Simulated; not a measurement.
# OH on a two-dimensional sheet of AlN of the honeycomb type: tilt and height of an adsorbed molecule, part 2 of 3

A grid of calculations on OH on a two-dimensional sheet of AlN of the honeycomb type (8 atoms of substrate and one adsorbate in a 2 × 2 cell), to see where the energy is lowest and how it rises around there.

DFT PBE+D3(BJ), scalar-relativistic, plane waves, PAW. Earlier steps stand in the parts before.

## 9. Grid point (15°, 1.56 Å)

Contents of input.yaml:

```yaml
crystal:
  lattice:
    - [6.242170092, 0.0, 0.0]
    - [-3.121085046, 5.4058778744, 0.0]
    - [0.0, 0.0, 18.0]
  atoms:
    - { symbol: Al, position: [0.1666666667, 0.3333333333, 0.2222222222] }
    - { symbol: Al, position: [0.1666666667, 0.8333333333, 0.2222222222] }
    - { symbol: Al, position: [0.6666666667, 0.3333333333, 0.2222222222] }
    - { symbol: Al, position: [0.6666666667, 0.8333333333, 0.2222222222] }
    - { symbol: "N", position: [0.3333333333, 0.1666666667, 0.2222222222] }
    - { symbol: "N", position: [0.3333333333, 0.6666666667, 0.2222222222] }
    - { symbol: "N", position: [0.8333333333, 0.1666666667, 0.2222222222] }
    - { symbol: "N", position: [0.8333333333, 0.6666666667, 0.2222222222] }
    - { symbol: O, position: [0.75, 0.75, 0.3088888889], spin: 1.0 }
    - { symbol: H, position: [0.7914629914, 0.75, 0.3625514348] }
basis:
  ecutwfc: 420
kpoints:
  mp_grid: { grid: [6, 6, 1] }
hamiltonian:
  xc: pbe
  pseudopotentials: { kind: paw, paw: { folder: soft_1 } }
  dispersion: d3bj
scf:
  occupations: { method: gaussian, width: 0.05 }
output:
  forces: true
  eigenvalues: true
  populations: true
magnetization:
  spin_polarized: true
efield:
  axis: 3
  dipole_correction: true
  ramp_width: 0.04
```

Launch:

```sh
$ dft run input.yaml --threads 1 --pin off --max-ram 3072MiB --backend cpu --events-out ev --progress --plain --runs-dir out
```

What it wrote:

```text
[... 54 lines left out ...]
SCF 1 converged in 16 iterations: F = -4274.244730 eV  dr2 = 2.09e-9
SCF converged after 16 iterations
Magnetization: 1.0000 μB (20.0000 up, 19.0000 down)
Absolute magnetization: 1.0601 μB (∫|ρ↑−ρ↓|, with the PAW one-centre terms)
Spin contamination: 0.0023 ħ² per cell (⟨S²⟩ above its minimum at these occupations)
Per-site moments (μB) at R_I (Å): [(0.00026154547143743517, 0.7433082074342695), (0.0021177573073594266, 0.7433082074342697), (0.0024036184536680547, 0.7433082074342697), (-0.00016236961589634035, 0.7431144078325483), (0.003653742006708468, 0.7433082074342695), (0.014176017126475962, 0.7433082074342697), (0.013784881713554872, 0.7433082074342697), (0.33224218377173653, 0.7431144078325485), (0.14695924540560656, 0.41249999993669034), (0.011989906351034352, 0.41249999993669034)]
Free energy (F): -4274.244730 eV
Harris-Foulkes:  -4274.244730 eV  (|F-HF|=1.69e-9)
Internal energy: -4274.244730 eV  (E = F + TS)
E sigma→0 (E₀):  -4274.244730 eV
Fermi energy:    -1.631426 eV
Dipole field:    D = 0.019391 V/Å  (p = 0.065089 e·Å, saw-weighted, corrected)
Work function:   Φ+ = 3.2924 eV   Φ− = 3.6414 eV
Levels:          The Fermi level and band energies are counted from a zero that moves with the ramp; work functions are not
--- Per-component energies (eV) ---
  E_band       = -339.709120
  E_kinetic    = 799.201689
  E_local      = -10454.856901  (includes V_loc(G=0)·N_el)
  E_nonlocal   = 235.430662
  E_hartree    = 4871.330001
  E_xc         = -470.260968
  E_vxc        = -521.612116  (∫ρ·V_xc dr)
  E_paw        = -2555.502535  (= ΣΔE_a)
  E_vpaw       = -141.260767  (= ΣTr[D̂ρ^β])
  E_aug_tail   = 0.003325  (compensation charges beyond the density's cutoff)
  E_efield     = 0.000631  (sawtooth field / dipole correction)
  E_vefield    = 0.725891  (∫n·V_field dr)
  E_ewald      = 3301.282808
  E_disp       = -0.873442  (pairwise vdW)
  E_smearing   = -0.000000  (= −TS)
  E_closure    = -0.000000  (closes the sum)
  Σ components = -4274.244730   (vs F -4274.244730, Δ=0.00e0)
--- Forces (eV/Å), atoms counted from 1 ---
  atom   1  Al    -0.23250612     0.13068590     0.00640538
  atom   2  Al     1.01646805     0.33745930    -0.17920113
  atom   3  Al     0.21945101    -1.04100471    -0.10567307
  atom   4  Al    -1.24418497     0.79496536     1.16212703
  atom   5  N     -0.01873200    -0.00128638    -0.00255558
  atom   6  N     -0.61464844    -0.12830519    -0.53925694
  atom   7  N     -0.20669617     0.63283447    -0.55728099
  atom   8  N      2.41492766    -1.34481675    -3.98854792
  atom   9  O     -1.11987084     0.53846988     5.26723908
  atom  10  H     -0.21420895     0.08099796    -1.06330555
  max |Σ_I F_I| component: 4.97e-5 eV/Å
--- Band table (eV; the first three rows and the last of 40) ---
  k-point 0 ↑: bands = ["-22.3862", "-17.3680", "-16.2631", "-15.5685", "-15.4353", "-10.8167", "-8.7178", "-8.0473", "-7.8207", "-6.7656", "-5.5964", "-5.2971", "-4.8496", "-4.7811", "-4.5122", "-4.1058", "-4.0295", "-3.5031", "-3.3247", "-2.1193", "-0.3393", "1.1040", "1.7084", "2.0714", "2.1255", "2.3065", "2.5742", "2.8323", "2.8698", "2.9500"]
  k-point 1 ↑: bands = ["-22.3856", "-17.3278", "-16.2774", "-15.5970", "-15.4873", "-10.7875", "-8.5432", "-7.8856", "-7.7417", "-6.7627", "-5.7838", "-5.2893", "-4.9316", "-4.8273", "-4.5607", "-4.3713", "-4.1422", "-3.5896", "-3.3517", "-2.1486", "-0.0961", "1.2272", "1.8460", "2.1773", "2.2137", "2.4142", "2.5948", "2.8770", "3.0487", "3.1039"]
  k-point 2 ↑: bands = ["-22.3845", "-17.2351", "-16.3155", "-15.7055", "-15.5387", "-10.7309", "-8.1076", "-7.5910", "-7.4497", "-6.7235", "-6.1810", "-5.5579", "-5.2043", "-5.0509", "-4.8327", "-4.3700", "-4.2697", "-3.8076", "-3.4025", "-2.2047", "0.4730", "1.5516", "1.9542", "2.1967", "2.3799", "2.5074", "2.6497", "3.1846", "3.3671", "3.4534"]
  k-point 19 ↓: bands = ["-21.8434", "-16.7055", "-16.1883", "-15.8742", "-15.4403", "-10.2517", "-8.0142", "-7.3807", "-6.5333", "-6.2884", "-6.0159", "-5.9638", "-5.6501", "-5.1660", "-4.3810", "-4.2536", "-4.1456", "-4.1116", "-3.1500", "-1.1436", "1.2009", "1.4139", "2.2100", "2.2862", "2.6500", "2.8317", "3.0368", "3.2044", "3.4334", "3.5542"]
--- Löwdin populations: 10 sites ---
  site symbol       q [e]    m [muB]
     0     Al      1.8351     0.0016
     1     Al      1.8261     0.0229
     2     Al      1.8238     0.0257
     3     Al      1.7880    -0.0004
     4      N      6.0818     0.0070
     5      N      6.0765     0.0218
     6      N      6.0766     0.0214
     7      N      5.8547     0.4936
     8      O      6.6377     0.3569
     9      H      0.6083     0.0282
  spilling = 0.010035 (of n_electrons = 39.000000)
```

Wall time 2 min (1 thread of Arm Neoverse V2, shared host); peak memory 1 GiB.

Read from this run: gap on the mesh 0.98 eV; ionisation potential 3.78 eV (top face), 4.13 eV (bottom face); electron affinity 2.80 eV (top face), 3.15 eV (bottom face); dipole along +c 0.065 e·Å per cell.

## 10. Grid point (45°, 2.04 Å)

input.yaml: that of step 9 with these lines changed.

```diff
@@ -14,4 +14,4 @@
     - { symbol: "N", position: [0.8333333333, 0.6666666667, 0.2222222222] }
-    - { symbol: O, position: [0.75, 0.75, 0.3088888889], spin: 1.0 }
-    - { symbol: H, position: [0.7914629914, 0.75, 0.3625514348] }
+    - { symbol: O, position: [0.75, 0.75, 0.3355555556], spin: 1.0 }
+    - { symbol: H, position: [0.8632789993, 0.75, 0.3748392656] }
 basis:
```

Launch:

```sh
$ dft run input.yaml --threads 1 --pin off --max-ram 3072MiB --backend cpu --events-out ev --progress --plain --runs-dir out
```

What it wrote:

```text
Warning: RAYON_NUM_THREADS=1 ignored (pool sized by the plan → 1); use --threads N
Engine: dft, aarch64-unknown-linux-gnu
Pseudopotentials: kind: paw
Pseudopotential: Al, paw, valence charge 3, recommended cutoff 420 eV (normal), <dir>
Pseudopotential: N, paw, valence charge 5, recommended cutoff 420 eV (normal), <dir>
Pseudopotential: O, paw, valence charge 6, recommended cutoff 420 eV (normal), <dir>
Pseudopotential: H, paw, valence charge 1, recommended cutoff 420 eV (normal), <dir>
Functional definition: PBE
  parameter kappa = 0.804
  parameter beta = 0.06672455060314922
  exchange = pbe_x(kappa = kappa, mu = beta*pi^2/3)
  correlation = pbe_c(beta = beta)
Crystal: 10 atoms, lattice volume = 607.399 Å³
Basis set: ecut = 420 eV, 11905 PW (Γ), exchange–correlation on 90×90×250 points (8 copies of the dense FFT grid, shifted against one another)
Bands: 30, of which v1, the nominal top of the filled ones, is band 20 counted from 1 (19 counted from 0)
Symmetry: 1 space group operations
k-points: 20 of 36 (time reversal used)
Non-local potential: Al, projectors of the file, l = 0: 2, l = 1: 2, l = 2: 1
Non-local potential: N, projectors of the file, l = 0: 2, l = 1: 2, l = 2: 1
Non-local potential: O, projectors of the file, l = 0: 2, l = 1: 2, l = 2: 1
Non-local potential: H, projectors of the file, l = 0: 2, l = 1: 1
PAW form: soft (Blöchl's): semilocal exchange-correlation on the pseudo side does not see the compensation charge
PAW one-centre angular grid: Al, 110 points (default); XC on 64 Gauss nodes
PAW one-centre angular grid: N, 110 points (default); XC on 64 Gauss nodes
PAW one-centre angular grid: O, 110 points (default); XC on 64 Gauss nodes
PAW one-centre angular grid: H, 110 points (default); XC on 64 Gauss nodes
Initial density: superposition of atomic densities (neutral atoms: chi_scale 0, normalization atom)
Starting moments: Σ|m| = 1 μB on 1 of 10 sites
Initial wavefunctions: pseudopotential atomic-orbital guess
Functional: x = pbe(κ = 0.804, μ = 0.2195149727645171), c = pbe(β = 0.06672455060314922)
SCF iter   1: F=—  HF=-4290.187038 eV  |F-HF|=—  |Δ(HF+E_count)|=         —  Δρ=4.09e-2 (↑4.03e-2 ↓4.09e-2)  dr2=5.17e1  dr2_m=3.95e-1  M=1.000 μB ∫|m|=1.072 μB  β_m=0.30  ethr=3.10e-3  p=-0.000 e·Å  D=-2.91e-7 V/Å  ΔV_dip=0.00 eV  dr2_dipole=2.25e-3  V_vac-E_F(+/−)=10.05/10.05 eV  ⟨swp⟩=8.8  Hψ=7107  notcnv=0  defer=18
efield: sawtooth ramp at fractional position 0.7785 (placed from the atoms, in the widest stretch of the axis that holds none; the zero of the levels goes with the place), width 0.0400; the density the first Hamiltonian is built on has a dipole p = -0.000 e·Å; the dipole correction subtracts the counter field D = -2.91e-7 V/Å, which shifts the + side's vacuum level by +0.00 eV against the − side's; the planar-averaged density in the ramp window peaks in size at 1.9e-6 e/Å³
preconditioner: auto → Resta (q_TF=auto, 1.726 Å⁻¹)  ε∞=1.5  [insulator: Δε(μ)=0.804 eV  Ē_g=13.307 eV  σ=0.050 eV  W_gap=1.00  n_scr=50 (ndim 8)  ℏωp=9.2 eV  f_vac=0.665  D(μ)=0.00/eV (n_scr^D=0)  ε∞_Penn≈1.5  vacuum switching on, ρ_ref=1.3e-2 e/Å³]
spin=Collinear: Resta preconditioning applied to the charge; magnetization (m = ρ↑ − ρ↓) channel mixes plain (no charge-response kernel on spin).
SCF iter   2: F=—  HF=-4276.284281 eV  |F-HF|=—  |Δ(HF+E_count)|=    1.39e1  Δρ=1.73e-2 (↑1.25e-2 ↓1.73e-2)  dr2=5.26e0  dr2_m=3.07e-1  M=1.000 μB ∫|m|=1.082 μB  β_m=0.30  ethr=3.10e-3  p=0.031 e·Å  D=9.30e-3 V/Å  ΔV_dip=-0.17 eV  dr2_dipole=3.73e-2  V_vac-E_F(+/−)=6.98/7.15 eV  ⟨swp⟩=3.9  Hψ=3549  notcnv=0  defer=110  κ⁻¹=1.0e0(r=1)
SCF iter   3: F=—  HF=-4275.210200 eV  |F-HF|=—  |Δ(HF+E_count)|=    1.07e0  Δρ=1.01e-2 (↑9.78e-3 ↓1.01e-2)  dr2=1.35e0  dr2_m=9.51e-2  M=1.000 μB ∫|m|=1.079 μB  β_m=0.30  ethr=3.10e-3  p=-0.105 e·Å  D=-3.12e-2 V/Å  ΔV_dip=0.56 eV  dr2_dipole=1.43e-2  V_vac-E_F(+/−)=5.91/5.35 eV  ⟨swp⟩=3.6  Hψ=2899  notcnv=0  defer=104  κ⁻¹=9.2e-2(r=2)
SCF iter   4: F=—  HF=-4275.049443 eV  |F-HF|=—  |Δ(HF+E_count)|=   1.61e-1  Δρ=7.90e-3 (↑6.47e-3 ↓7.90e-3)  dr2=5.41e-1  dr2_m=7.96e-2  M=1.000 μB ∫|m|=1.080 μB  β_m=0.30  ethr=3.10e-3  p=-0.050 e·Å  D=-1.50e-2 V/Å  ΔV_dip=0.27 eV  dr2_dipole=1.29e-3  V_vac-E_F(+/−)=5.55/5.28 eV  ⟨swp⟩=3.0  Hψ=1473  notcnv=0  defer=104  κ⁻¹=6.2e-3(r=3)
SCF iter   5: F=—  HF=-4274.956307 eV  |F-HF|=—  |Δ(HF+E_count)|=   9.31e-2  Δρ=2.95e-3 (↑2.76e-3 ↓2.95e-3)  dr2=1.60e-2  dr2_m=4.19e-2  M=1.000 μB ∫|m|=1.081 μB  β_m=1.00  ethr=1.39e-3  p=-0.071 e·Å  D=-2.12e-2 V/Å  ΔV_dip=0.38 eV  dr2_dipole=2.70e-4  V_vac-E_F(+/−)=5.07/4.69 eV  ⟨swp⟩=4.8  Hψ=2639  notcnv=0  defer=122  κ⁻¹=1.8e-4(r=4)
SCF iter   6: F=—  HF=-4274.982961 eV  |F-HF|=—  |Δ(HF+E_count)|=   2.67e-2  Δρ=7.81e-4 (↑6.22e-4 ↓7.81e-4)  dr2=5.09e-3  dr2_m=1.63e-3  M=1.000 μB ∫|m|=1.089 μB  β_m=0.30  ethr=4.09e-5  p=-0.084 e·Å  D=-2.50e-2 V/Å  ΔV_dip=0.45 eV  dr2_dipole=1.46e-4  V_vac-E_F(+/−)=5.00/4.55 eV  ⟨swp⟩=2.6  Hψ=2297  notcnv=0  defer=121  κ⁻¹=4.0e-5(r=5)
SCF iter   7: F=—  HF=-4274.984772 eV  |F-HF|=—  |Δ(HF+E_count)|=   1.81e-3  Δρ=4.75e-4 (↑4.75e-4 ↓4.21e-4)  dr2=1.06e-3  dr2_m=7.81e-4  M=1.000 μB ∫|m|=1.088 μB  β_m=1.00  ethr=1.30e-5  p=-0.088 e·Å  D=-2.63e-2 V/Å  ΔV_dip=0.47 eV  dr2_dipole=1.08e-5  V_vac-E_F(+/−)=5.04/4.57 eV  ⟨swp⟩=2.6  Hψ=1664  notcnv=0  defer=121  κ⁻¹=1.0e-5(r=6)
SCF iter   8: F=—  HF=-4274.986474 eV  |F-HF|=—  |Δ(HF+E_count)|=   1.70e-3  Δρ=1.59e-4 (↑1.53e-4 ↓1.59e-4)  dr2=5.61e-4  dr2_m=3.91e-5  M=1.000 μB ∫|m|=1.089 μB  β_m=0.30  ethr=2.71e-6  p=-0.095 e·Å  D=-2.82e-2 V/Å  ΔV_dip=0.51 eV  dr2_dipole=4.01e-5  V_vac-E_F(+/−)=5.05/4.54 eV  ⟨swp⟩=2.4  Hψ=2029  notcnv=0  defer=121  κ⁻¹=7.2e-7(r=7)
SCF iter   9: F=—  HF=-4274.987238 eV  |F-HF|=—  |Δ(HF+E_count)|=   7.64e-4  Δρ=1.62e-4 (↑7.11e-5 ↓1.62e-4)  dr2=1.37e-4  dr2_m=6.18e-5  M=1.000 μB ∫|m|=1.088 μB  β_m=1.20  ethr=1.44e-6  p=-0.090 e·Å  D=-2.69e-2 V/Å  ΔV_dip=0.49 eV  dr2_dipole=7.36e-6  V_vac-E_F(+/−)=5.05/4.56 eV  ⟨swp⟩=2.0  Hψ=1873  notcnv=0  defer=121
Mixer restart at iter 9: flushing history
spin-set hold released at iteration 9 (site moments contracting): the magnetisation degrees of freedom join the quasi-Newton model from the next iteration; the mixer history was flushed
SCF iter  10: F=—  HF=-4274.987600 eV  |F-HF|=—  |Δ(HF+E_count)|=   3.62e-4  Δρ=3.91e-5 (↑3.91e-5 ↓3.18e-5)  dr2=1.43e-5  dr2_m=1.97e-6  M=1.000 μB ∫|m|=1.088 μB  β_m=1.20  ethr=3.50e-7  p=-0.092 e·Å  D=-2.74e-2 V/Å  ΔV_dip=0.49 eV  dr2_dipole=1.52e-10  V_vac-E_F(+/−)=5.05/4.55 eV  ⟨swp⟩=2.2  Hψ=1802  notcnv=0  defer=121  κ⁻¹=1.0e0(r=1)
density mixer auto → broyden: gapped, with many states about μ (density of states about μ 0.27 of a free-electron gas's, 50 screened modes)
SCF iter  11: F=—  HF=-4274.987747 eV  |F-HF|=—  |Δ(HF+E_count)|=   1.47e-4  Δρ=2.45e-5 (↑2.45e-5 ↓2.33e-5)  dr2=6.02e-6  dr2_m=1.05e-6  M=1.000 μB ∫|m|=1.087 μB  β_m=1.20  ethr=3.67e-8  p=-0.092 e·Å  D=-2.74e-2 V/Å  ΔV_dip=0.49 eV  dr2_dipole=5.25e-8  V_vac-E_F(+/−)=5.05/4.55 eV  ⟨swp⟩=2.2  Hψ=1957  notcnv=0  defer=121  κ⁻¹=1.3e-2(r=2)
SCF iter  12: F=—  HF=-4274.988011 eV  |F-HF|=—  |Δ(HF+E_count)|=   2.65e-4  Δρ=1.71e-5 (↑1.03e-5 ↓1.71e-5)  dr2=3.66e-6  dr2_m=3.69e-7  M=1.000 μB ∫|m|=1.086 μB  β_m=1.20  ethr=1.54e-8  p=-0.092 e·Å  D=-2.75e-2 V/Å  ΔV_dip=0.49 eV  dr2_dipole=1.52e-7  V_vac-E_F(+/−)=5.05/4.55 eV  ⟨swp⟩=3.1  Hψ=2228  notcnv=0  defer=121  κ⁻¹=3.7e-3(r=3)
SCF iter  13: F=—  HF=-4274.988077 eV  |F-HF|=—  |Δ(HF+E_count)|=   6.61e-5  Δρ=5.01e-6 (↑5.01e-6 ↓5.01e-6)  dr2=4.08e-7  dr2_m=1.91e-8  M=1.000 μB ∫|m|=1.086 μB  β_m=1.20  ethr=9.38e-9  p=-0.093 e·Å  D=-2.76e-2 V/Å  ΔV_dip=0.50 eV  dr2_dipole=1.59e-10  V_vac-E_F(+/−)=5.05/4.55 eV  ⟨swp⟩=2.8  Hψ=2062  notcnv=0  defer=121  κ⁻¹=2.6e-3(r=4)
SCF iter  14: F=—  HF=-4274.988083 eV  |F-HF|=—  |Δ(HF+E_count)|=   5.27e-6  Δρ=1.84e-6 (↑1.45e-6 ↓1.84e-6)  dr2=3.53e-8  dr2_m=3.28e-9  M=1.000 μB ∫|m|=1.086 μB  β_m=1.20  ethr=2.56e-10  p=-0.093 e·Å  D=-2.76e-2 V/Å  ΔV_dip=0.50 eV  dr2_dipole=1.11e-11  V_vac-E_F(+/−)=5.05/4.55 eV  ⟨swp⟩=20.6  Hψ=9193  notcnv=0  κ⁻¹=1.9e-4(r=5)
SCF iter  15: F=—  HF=-4274.988083 eV  |F-HF|=—  |Δ(HF+E_count)|=   7.10e-7  Δρ=6.62e-7 (↑6.55e-7 ↓6.62e-7)  dr2=4.90e-9  dr2_m=2.16e-10  M=1.000 μB ∫|m|=1.086 μB  β_m=1.20  ethr=9.06e-11  p=-0.093 e·Å  D=-2.76e-2 V/Å  ΔV_dip=0.50 eV  dr2_dipole=1.84e-14  V_vac-E_F(+/−)=5.05/4.55 eV  ⟨swp⟩=7.3  Hψ=4875  notcnv=0  κ⁻¹=2.1e-5(r=6)
SCF iter  16: F=-4274.988084 eV  HF=-4274.988084 eV  |F-HF|=4.48e-8  |Δ(HF+E_count)|=   3.02e-7  Δρ=3.65e-7 (↑3.19e-7 ↓3.65e-7)  dr2=1.23e-9  dr2_m=1.90e-10  M=1.000 μB ∫|m|=1.086 μB  ethr=1.26e-11  p=-0.093 e·Å  D=-2.76e-2 V/Å  ΔV_dip=0.50 eV  dr2_dipole=2.23e-11  V_vac-E_F(+/−)=5.05/4.55 eV  ⟨swp⟩=7.0  Hψ=4706  notcnv=0
SCF 1 converged in 16 iterations: F = -4274.988084 eV  dr2 = 1.23e-9
this state was not tested for a lower state beside it, because the mixer in use, unlike msr1, does not test its closes by its own steps (another_mixer; see scf.mixing.algorithm and scf.lower_state_search)
SCF converged after 16 iterations
Magnetization: 1.0000 μB (20.0000 up, 19.0000 down)
Absolute magnetization: 1.0867 μB (∫|ρ↑−ρ↓|, with the PAW one-centre terms)
Spin contamination: 0.0038 ħ² per cell (⟨S²⟩ above its minimum at these occupations)
Per-site moments (μB) at R_I (Å): [(0.0001653446953014479, 0.7433082074342695), (0.0005227685397317237, 0.7433082074342697), (0.0006166219925070004, 0.7433082074342697), (-0.0007175941013639542, 0.74330820743427), (0.005104045782825858, 0.7433082074342695), (0.010752520924930299, 0.7433082074342697), (0.011375077405690713, 0.7433082074342697), (0.2797635104225748, 0.74330820743427), (0.20670132408815645, 0.41249999974012747), (-0.0018993992649034965, 0.41249999974012747)]
Free energy (F): -4274.988084 eV
Harris-Foulkes:  -4274.988084 eV  (|F-HF|=4.48e-8)
Internal energy: -4274.988084 eV  (E = F + TS)
E sigma→0 (E₀):  -4274.988084 eV
Fermi energy:    -2.959900 eV
Dipole field:    D = -0.027620 V/Å  (p = -0.092711 e·Å, saw-weighted, corrected)
Work function:   Φ+ = 5.0491 eV   Φ− = 4.5520 eV
Levels:          The Fermi level and band energies are counted from a zero that moves with the ramp; work functions are not
--- Per-component energies (eV) ---
  E_band       = -344.258698
  E_kinetic    = 792.115841
  E_local      = -10020.179489  (includes V_loc(G=0)·N_el)
  E_nonlocal   = 234.306284
  E_hartree    = 4654.807855
  E_xc         = -468.423558
  E_vxc        = -519.100823  (∫ρ·V_xc dr)
  E_paw        = -2554.422567  (= ΣΔE_a)
  E_vpaw       = -139.955537  (= ΣTr[D̂ρ^β])
  E_aug_tail   = 0.003261  (compensation charges beyond the density's cutoff)
  E_efield     = 0.001280  (sawtooth field / dipole correction)
  E_vefield    = -1.063044  (∫n·V_field dr)
  E_ewald      = 3087.661797
  E_disp       = -0.858788  (pairwise vdW)
  E_smearing   = -0.000000  (= −TS)
  E_closure    = -0.000000  (closes the sum)
  Σ components = -4274.988084   (vs F -4274.988084, Δ=0.00e0)
--- Forces (eV/Å), atoms counted from 1 ---
  atom   1  Al    -0.10408016     0.01768800     0.16087353
  atom   2  Al     0.74917630     0.39720209     0.12252443
  atom   3  Al     0.06350898    -0.83799108     0.28668103
  atom   4  Al    -0.33719258     0.38044091     1.95015397
  atom   5  N      0.00190559    -0.02598265    -0.16664442
  atom   6  N     -0.28167545    -0.04255365    -0.38057571
  atom   7  N     -0.13662595     0.36008512    -0.48359437
  atom   8  N      0.61888509    -0.30893482    -1.18084732
  atom   9  O      0.06277153    -0.03934766     0.72012884
  atom  10  H     -0.63664733     0.09937905    -1.02869812
  max |Σ_I F_I| component: 2.60e-5 eV/Å
--- Band table (eV; the first three rows and the last of 40) ---
  k-point 0 ↑: bands = ["-21.5165", "-17.6099", "-16.4577", "-15.9004", "-15.8290", "-9.5341", "-8.7357", "-8.3908", "-8.0507", "-6.5678", "-5.4830", "-5.3904", "-5.2041", "-5.0501", "-4.6543", "-4.4222", "-4.3953", "-3.8535", "-3.7347", "-3.6357", "-0.5592", "1.1638", "1.6993", "1.8005", "1.8361", "2.0172", "2.4747", "2.6018", "2.6474", "2.9163"]
  k-point 1 ↑: bands = ["-21.5162", "-17.5541", "-16.4866", "-15.9498", "-15.8621", "-9.4829", "-8.5453", "-8.2296", "-7.9569", "-6.5595", "-5.6509", "-5.5054", "-5.2666", "-5.1274", "-4.7939", "-4.6057", "-4.4695", "-3.9644", "-3.7575", "-3.6426", "-0.3071", "1.2657", "1.8514", "1.9074", "1.9491", "2.1126", "2.4140", "2.8239", "2.8515", "3.0398"]
  k-point 2 ↑: bands = ["-21.5156", "-17.4154", "-16.5796", "-16.0790", "-15.8860", "-9.3869", "-8.0875", "-7.8673", "-7.5854", "-6.5595", "-6.2069", "-5.8865", "-5.5963", "-5.2759", "-5.0897", "-4.5958", "-4.5736", "-4.1999", "-3.8032", "-3.6569", "0.2765", "1.5269", "1.7078", "2.1561", "2.2224", "2.2910", "2.5062", "3.1672", "3.3011", "3.4053"]
  k-point 19 ↓: bands = ["-20.7346", "-16.9307", "-16.5945", "-16.1033", "-15.8386", "-8.9193", "-8.0202", "-7.5956", "-6.7223", "-6.5172", "-6.2799", "-6.1609", "-5.6242", "-5.0462", "-4.7897", "-4.6279", "-4.3865", "-4.3203", "-3.5977", "-2.4103", "1.0225", "1.1442", "1.8538", "2.2946", "2.3374", "2.6758", "2.9731", "3.1378", "3.3815", "3.4580"]
--- Löwdin populations: 10 sites ---
  site symbol       q [e]    m [muB]
     0     Al      1.8222     0.0008
     1     Al      1.8203     0.0009
     2     Al      1.8139     0.0023
     3     Al      1.8011    -0.0070
     4      N      6.0811     0.0095
     5      N      6.0779     0.0176
     6      N      6.0772     0.0188
     7      N      5.9264     0.4187
     8      O      6.5987     0.5450
     9      H      0.5985    -0.0101
  spilling = 0.009813 (of n_electrons = 39.000000)
```

Run time: 1.9 min. Hardware: 1 thread of Arm Neoverse V2, shared host; peak memory 0.99 GiB.

This gives gap on the mesh 1.10 eV; ionisation potential 5.60 eV (top face), 5.10 eV (bottom face); electron affinity 4.50 eV (top face), 4.00 eV (bottom face); dipole along +c -0.093 e·Å per cell.

(Part 2 of 3 ends here.)
